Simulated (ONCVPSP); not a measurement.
# Pseudopotential generation for copper: ONCV, PBEsol

Task: generate the file, and judge it by its errors in other configurations, its logarithmic derivatives, its ghosts and its cutoff.

The numbers are computed with ONCVPSP 4.0.1.1 (patched build) (PBEsol, scalar-relativistic, spin-unpolarised reference atom).

**1. Settings**

Typed settings, in words:

- element: copper (Cu, Z = 29)
- type: optimised norm-conserving Vanderbilt (ONCV)
- frozen core: [Ne] 3s2
- valence charge: 17
- reference configuration: 3p6 3d10 4s1
- partial waves: 4s: rc 1.75 bohr, ncon 5, nbas 10, qcut 4.8 1/bohr, 1 projector; 3p: rc 0.90 bohr, ncon 4, nbas 7, qcut 17.1 1/bohr, 1 projector; 3d: rc 0.95 bohr, ncon 5, nbas 10, qcut 17.8 1/bohr, 1 projector; f scattering state at 0.15 Ha: rc 1.60 bohr, ncon 5, nbas 9, qcut 6.6 1/bohr, 2 projectors, debl 2.1 Ha
- local potential: polynomial inside 0.55 bohr (lpopt 5, dvloc0 2 Ha)
- core correction: Teter function, fcfact 2, rcfact 1.8

An earlier all-electron run gives the scale for the radii.

All-electron outer shells of the reference configuration (PBEsol, scalar-relativistic, ld1.x):

| shell | level (eV) | outermost node (bohr) | outermost maximum (bohr) |
| --- | --- | --- | --- |
| 3s | -114.40 | 0.29 | 0.61 |
| 3p | -72.00 | 0.26 | 0.62 |
| 3d | -5.06 | – | 0.60 |
| 4s | -4.61 | 0.89 | 2.27 |
| 4p | -0.64 | 0.98 | 3.56 |

**2. Generation**

The input, Cu.dat:

```
# ATOM AND REFERENCE CONFIGURATION
# atsym  z   nc   nv     iexc    psfile
  Cu 29.00    4    3  -116133      upf
#
#   n    l    f
    1    0    2.00
    2    0    2.00
    2    1    6.00
    3    0    2.00
    3    1    6.00
    3    2   10.00
    4    0    1.00
#
# PSEUDOPOTENTIAL AND OPTIMIZATION
# lmax
    3
#
#   l,   rc,      ep,       ncon, nbas, qcut
    0    1.75    0.00    5   10    4.80
    1    0.90    0.00    4    7   17.10
    2    0.95    0.00    5   10   17.80
    3    1.60    0.15    5    9    6.60
#
# LOCAL POTENTIAL
# lloc, lpopt,  rc(5),   dvloc0
    4    5    0.55    2.00
#
# VANDERBILT-KLEINMAN-BYLANDER PROJECTORs
# l, nproj, debl
    0    1    0.90
    1    1    1.80
    2    1    2.20
    3    2    2.10
#
# MODEL CORE CHARGE
# icmod, fcfact, rcfact
    3    2.00    1.80
#
# LOG DERIVATIVE ANALYSIS
# epsh1, epsh2, depsh
   -4.00    5.00    0.02
#
# OUTPUT GRID
# rlmax, drl
    6.00    0.01
#
# TEST CONFIGURATIONS
# ncnf
    4
# nvcnf
#   n    l    f
    3
    3    1    6.00
    3    2   10.00
    4    0    0.00
#
    3
    3    1    6.00
    3    2    9.00
    4    0    0.00
#
    3
    3    1    6.00
    3    2    8.00
    4    0    0.00
#
    3
    3    1    5.00
    3    2   10.00
    4    0    1.00
#
```

Run with:

```
$ oncvpsp.x < Cu.dat > Cu.out
```

What the program wrote to Cu.out (without the consistency checks and plot data):

```text
ONCVPSP  (Optimized Norm-Conservinng Vanderbilt PSeudopotential)
scalar-relativistic version 4.0.1.1, modified

#   n    l    f        energy (Ha)
    1    0    2.00    -3.2497347E+02
    2    0    2.00    -3.9007500E+01
    2    1    6.00    -3.3677990E+01
    3    0    2.00    -4.2042910E+00
    3    1    6.00    -2.6459231E+00
    3    2   10.00    -1.8594224E-01
    4    0    1.00    -1.6936025E-01

Reference configufation results
  iterations    41
  all-electron total energy (Ha)   -1.65349048D+03

Begin loop to  construct optimized pseudo wave functions
and semi-local pseudopoentials for all angular momenta

Calculating optimized projector #   1

 for l=   0

    Fraction of norm inside rc  0.148541
    Optimizing pswf for qcut=   4.81 a_B^-1,  ecut=  11.56 Ha
    Residual kinetic energy error=  2.30D-04 Ha

    Energy error per electron        Cutoff
         Ha          eV             Ha
         0.01000     0.27211        3.07
         0.00100     0.02721        5.29
         0.00010     0.00272       37.13
         0.00001     0.00027       92.82

Calculating optimized projector #   1

 for l=   1

    Fraction of norm inside rc  0.731376
    Optimizing pswf for qcut=  17.12 a_B^-1,  ecut= 146.50 Ha
    Residual kinetic energy error=  1.11D-07 Ha

    Energy error per electron        Cutoff
         Ha          eV             Ha
         0.01000     0.27211       34.17
         0.00100     0.02721       73.05
         0.00010     0.00272       96.33
         0.00001     0.00027      113.28

Calculating optimized projector #   1

 for l=   2

    Fraction of norm inside rc  0.562275
    Optimizing pswf for qcut=  17.81 a_B^-1,  ecut= 158.54 Ha
    Residual kinetic energy error=  2.43D-05 Ha

    Energy error per electron        Cutoff
         Ha          eV             Ha
         0.01000     0.27211       99.24
         0.00100     0.02721      120.28
         0.00010     0.00272      138.21
         0.00001     0.00027      844.41

   Wellstate for l =  3  n =  4
     eigenvalue =   0.1500
     asymptotic potential =   0.6500
     half-point radius = 18.6121

   Wellstate for l =  3  n =  5
     eigenvalue =   2.2500
     asymptotic potential =   2.7500
     half-point radius =  3.8631

Calculating optimized projector #   1

 for l=   3

    Fraction of norm inside rc  0.000017
    Optimizing pswf for qcut=   6.59 a_B^-1,  ecut=  21.70 Ha
    Residual kinetic energy error=  1.69D-08 Ha

    Energy error per electron        Cutoff
         Ha          eV             Ha
         0.01000     0.27211        0.24
         0.00100     0.02721        0.44
         0.00010     0.00272        1.02
         0.00001     0.00027        2.54

Calculating optimized projector #   2

 for l=   3

    Fraction of norm inside rc  0.097724
    Optimizing pswf for qcut=   6.59 a_B^-1,  ecut=  21.70 Ha
    Residual kinetic energy error=  6.39D-04 Ha

    Energy error per electron        Cutoff
         Ha          eV             Ha
         0.01000     0.27211       11.78
         0.00100     0.02721       20.21
         0.00010     0.00272       27.74
         0.00001     0.00027       67.06

Construct Vanderbilt / Kleinmman-Bylander projectors

B matrix Hermiticity error, ll=   3
   1   2    3.1807E-07

  Orthonormal projector coefficients -1.9415E+01 -6.9702E+00

Model core correction analysis
  based on d2Exc/dn_idn_j

d2excae - all-electron derivatives

   -3.792420D-02   -2.718616D-02   -1.868360D-03
   -2.718637D-02   -2.463616D-02   -7.531538D-03
   -1.868159D-03   -7.528075D-03   -3.748604D-02

d2excps - pseudofunction derivatives with no core correction

   -4.338636D-02   -3.320080D-02   -1.535850D-03
   -3.320109D-02   -2.867968D-02   -7.489965D-03
   -1.535639D-03   -7.486462D-03   -3.755332D-02

rms 2nd derivative error    3.632679E-03

rmatch, rhocmatch    0.3563   75.4627

Teter function model core charge with specified parameters

d2excps - pseudofunction derivatives with core correction

   -3.934007D-02   -2.999245D-02   -1.526989D-03
   -2.999270D-02   -2.608879D-02   -7.482785D-03
   -1.526777D-03   -7.479282D-03   -3.755334D-02

rms 2nd derivative error    1.494731E-03

Pseudoatom total energy -149.980342

Diagnostic tests using Vanderbilt-Kleinman-Bylander pseudopotentials
  1 or more projectors used as specified by nproj input data

   l    rcore       rmatch      e in        delta e   norm test  slope test

   0   1.7598629   1.8132961  -0.1693602   0.0000000   1.0000022   0.9999979

   1   0.9005441   0.9278866  -2.6459231  -0.0000578   0.9999896   1.0000325

   2   0.9503571   0.9792120  -0.1859422   0.0000040   1.0000039   1.0000084

   3   1.6088262   1.6576736   0.1500000   0.0000154   1.0000427   1.0000427
   3   1.6088262   1.6576736   2.2500000  -0.0000611   1.0013807   1.0013807

 Testing for bound ghosts
   n   l    E NL Schr. Eq   E Basis Diag.   E Cutoff

       0                      -18.438466    111.71  WARNING - GHOST(-)
   1   0       -0.169360       -0.139470    111.71

   2   1       -2.645981       -2.644678    190.59

   3   2       -0.185938       -0.153631    490.23

 Testing for highly-localized positive-energy ghosts
       l    <radius>/rc     E Basis Diag.   E Cutoff

       0        0.915444        1.296255    111.71  WARNING - GHOST(+)

       3        0.372348        2.441370    188.67  WARNING - GHOST(+)

Test configuration 0

   n   l     f        eae           eps        diff
   1   0  2.0000 -324.97347039
   2   0  2.0000  -39.00749990
   2   1  6.0000  -33.67798976
   3   0  2.0000   -4.20429104
   3   1  6.0000   -2.64592314   -2.64598096   -5.78D-05
   3   2 10.0000   -0.18594224   -0.18593829    3.95D-06
   4   0  1.0000   -0.16936025   -0.16936020    4.95D-08

    Total energies and differences
      AE_ref= -1.65349048D+03  AE_tst= -1.65349048D+03  dif=  0.00D+00
      PS_ref= -1.49980342D+02  PS_tst= -1.49980342D+02  dif= -5.68D-14
      PSP excitation error=  5.68D-14

Test configuration 1

   n   l     f        eae           eps        diff
   1   0  2.0000 -325.28907822
   2   0  2.0000  -39.31314948
   2   1  6.0000  -33.98450218
   3   0  2.0000   -4.51954537
   3   1  6.0000   -2.96243084   -2.96099457    1.44D-03
   3   2 10.0000   -0.50135177   -0.50071010    6.42D-04

    Total energies and differences
      AE_ref= -1.65349048D+03  AE_tst= -1.65319260D+03  dif=  2.98D-01
      PS_ref= -1.49980342D+02  PS_tst= -1.49682026D+02  dif=  2.98D-01
      PSP excitation error= -4.38D-04

Test configuration 2

   n   l     f        eae           eps        diff
   1   0  2.0000 -325.91458699
   2   0  2.0000  -39.95090070
   2   1  6.0000  -34.62084051
   3   0  2.0000   -5.14282741
   3   1  6.0000   -3.58067272   -3.57931954    1.35D-03
   3   2  9.0000   -1.08797326   -1.08672644    1.25D-03

    Total energies and differences
      AE_ref= -1.65349048D+03  AE_tst= -1.65240935D+03  dif=  1.08D+00
      PS_ref= -1.49980342D+02  PS_tst= -1.48899724D+02  dif=  1.08D+00
      PSP excitation error=  5.16D-04

Test configuration 3

psatom: WARNING lschvkbb convergence error n,l,iter=   3   2   3
ea(ii),et,emin,emax -1.859383E-01 -2.045321E-01 -2.045321E-01 -2.045321E-01
run_config: WARNING for fully non-local PS atom, stg. 1
 WARNING no output for configuration 4

Test configuration 4

   n   l     f        eae           eps        diff
   1   0  2.0000 -325.71695235
   2   0  2.0000  -39.62705993
   2   1  6.0000  -34.31102913
   3   0  2.0000   -4.78457076
   3   1  5.0000   -3.22137478   -3.21769204    3.68D-03
   3   2 10.0000   -0.72403713   -0.72378778    2.49D-04
   4   0  1.0000   -0.50284285   -0.50074214    2.10D-03

    Total energies and differences
      AE_ref= -1.65349048D+03  AE_tst= -1.65057252D+03  dif=  2.92D+00
      PS_ref= -1.49980342D+02  PS_tst= -1.47062921D+02  dif=  2.92D+00
      PSP excitation error=  5.39D-04
```

It took 6 s on 1 thread of Neoverse-N1, shared host.

Partial waves on a coarse radial grid (AE all-electron, PS pseudo):

```csv
r (bohr),4s AE,4s PS,3p AE,3p PS
0.088,0.0587,0.0077,-0.5789,0.0632
0.175,0.1495,0.0154,-0.5257,0.2380
0.262,0.0342,0.0241,0.0130,0.4908
0.350,-0.1185,0.0358,0.5772,0.7712
0.438,-0.2203,0.0514,0.9731,1.0147
0.525,-0.2543,0.0706,1.1798,1.1730
0.612,-0.2343,0.0928,1.2432,1.2332
0.700,-0.1771,0.1185,1.2106,1.2069
0.788,-0.0993,0.1485,1.1228,1.1223
0.875,-0.0136,0.1828,1.0100,1.0100
0.962,0.0733,0.2210,0.8892,0.8892
1.050,0.1575,0.2614,0.7697,0.7698
1.138,0.2354,0.3021,0.6588,0.6588
1.225,0.3048,0.3425,0.5601,0.5602
1.312,0.3663,0.3839,0.4732,0.4732
1.400,0.4203,0.4265,0.3971,0.3971
1.487,0.4660,0.4675,0.3326,0.3326
1.575,0.5050,0.5051,0.2771,0.2771
1.662,0.5369,0.5369,0.2308,0.2308
1.750,0.5631,0.5631,0.1914,0.1914
1.838,0.5838,0.5838,0.1585,0.1585
1.925,0.5995,0.5995,0.1313,0.1313
2.012,0.6108,0.6108,0.1087,0.1087
2.100,0.6184,0.6184,0.0897,0.0897
2.188,0.6226,0.6226,0.0739,0.0739
2.275,0.6237,0.6237,0.0610,0.0610
```

Densities times 4π (e/bohr³); a dash where the program caps the true core:

```csv
r (bohr),pseudo valence,true core,model core
0.088,3.907,–,142.2
0.262,48.39,344.3,88.26
0.438,77.47,26.96,32
0.612,51.33,10.06,6.051
0.788,25.8,4.327,0.3795
0.962,12.45,1.605,3.25e-06
1.138,6.048,0.5428,0.001911
1.312,3.116,0.1793,2.935e-05
1.487,1.713,0.0581,7.306e-05
1.662,1.012,0.01871,7.68e-06
1.838,0.634,0.005983,4.886e-06
2.012,0.4202,0.001946,0
2.188,0.2884,0.0006275,0
```

**3. Transferability, from the output's test configurations**

1 test gave no usable energy difference (3p6 3d8 4s0).

Energies count from the reference configuration 3p6 3d10 4s1; the error is all-electron less pseudo.

```csv
valence configuration,charge,ΔE all-electron (eV),error AE − PS (meV)
3p6 3d10 4s0,+1,8.106,-12
3p6 3d9 4s0,+2,29.419,+14
3p5 3d10 4s1,+1,79.402,+15
```

**4. Scattering by logarithmic derivatives**

Taken from the files of the generation run. The phase is arctan(r·R′/R) of the radial function R, unwrapped, with energies in Ha. A pole is an energy at which the radial function vanishes at the test radius. The pseudo phase is shifted by a multiple of π to meet the all-electron one at the reference energy. Levels narrower than the energy grid can be missing from the poles. The last column is the largest difference on the grid between −0.5 and +0.5 Ha.

| channel | radius (bohr) | reference (Ha) | poles AE | poles PS | window around the reference with phases within 0.05 rad (Ha) | largest difference near zero (rad) |
| --- | --- | --- | --- | --- | --- | --- |
| s | 1.78 | -0.17 | 3.07 | 1.24, 4.33 | -3.7 to 0.6 | 0.027 |
| p | 0.91 | -2.65 | 0.95 | 0.88 | the whole range | 0.003 |
| d | 0.96 | -0.19 | 2.38 | 2.42 | the whole range | 0.000 |
| f | 1.63 | 0.15 | none | 2.45 | below 2.4 | 0.000 |

Phases (rad) along the scan:

```csv
E (Ha),s AE,s PS,p AE,p PS
-3.98,1.386,1.294,-0.691,-0.694
-3.50,1.307,1.267,-0.907,-0.908
-3.02,1.261,1.231,-1.068,-1.068
-2.54,1.209,1.183,-1.188,-1.188
-2.06,1.138,1.113,-1.279,-1.279
-1.58,1.028,1.003,-1.350,-1.351
-1.10,0.833,0.808,-1.408,-1.409
-0.62,0.433,0.418,-1.456,-1.457
-0.14,-0.282,-0.282,-1.496,-1.498
0.34,-0.882,-0.908,-1.531,-1.535
0.82,-1.179,-1.263,-1.563,-1.567
1.30,-1.333,-1.644,-1.592,-1.597
1.78,-1.426,-4.158,-1.618,-1.625
2.26,-1.491,-4.470,-1.644,-1.652
2.74,-1.541,-4.566,-1.668,-1.679
3.22,-1.583,-4.624,-1.692,-1.706
3.70,-1.623,-4.667,-1.717,-1.734
4.18,-1.664,-4.702,-1.742,-1.763
4.66,-1.711,-4.734,-1.768,-1.795
```

**5. Plane-wave cutoff and ghosts**

From the same output: the cutoffs (Ha) at which the residual kinetic energy of the hardest occupied pseudo-wave falls to 1 and 0.1 mHa per electron are 120 Ha and 138 Ha.

The program's own ghost test: GHOST(-) flagged for s at -501.7 eV; GHOST(+) flagged for s at 35.3 eV, f at 66.4 eV.

Cutoff (Ha) at which the first wave of each channel reaches a given error (Ha per electron):

```csv
error,s,p,d,f
1.0e-02,3.1,34.2,99.2,0.2
3.2e-03,4.1,41.9,110.3,0.3
1.0e-03,5.3,73.1,120.3,0.4
3.2e-04,9.6,86.0,128.8,0.7
1.0e-04,37.1,96.3,138.2,1.0
3.2e-05,83.5,104.8,150.9,1.6
1.0e-05,92.8,113.3,844.4,2.5
```

**6. What came out**

```
                                                quantity                                        value
  cutoffs for 1 and 0.1 mHa per electron, occupied waves                            120 Ha and 138 Ha
                                            bound ghosts                              s at -501.74 eV
                                          GHOST(+) flags                       s at 35 eV, f at 66 eV
                            largest test error (AE − PS)  +15 meV, for 3p5 3d10 4s1 (1 test unsolved)
largest phase difference near zero energy, channels read                                    0.027 rad
 rms error of d²Exc/dn², without and with the model core                            3.63 and 1.49 mHa
```

A bound ghost (s) makes it unfit for use: electrons can fall into a state that the atom doesn't have. The worst unpolarised test, 3p5 3d10 4s1, is off by 15 meV on 79.4 eV; by total energies transferability rates as good where solved. Atomic tests can pass in spite of a ghost, since they solve only for the levels asked. Of the tests 1 gave no usable energy difference, which is a warning in itself. By its cutoff, 120 Ha for the looser tolerance, it is very hard. At the looser tolerance the 3d wave is the slowest; 3p needs 73 Ha. Near zero energy the phases of the channels with partial waves agree within 0.027 rad. The program also flags highly localised states, GHOST(+) (s, f). All of this concerns the isolated atom, not yet a solid.
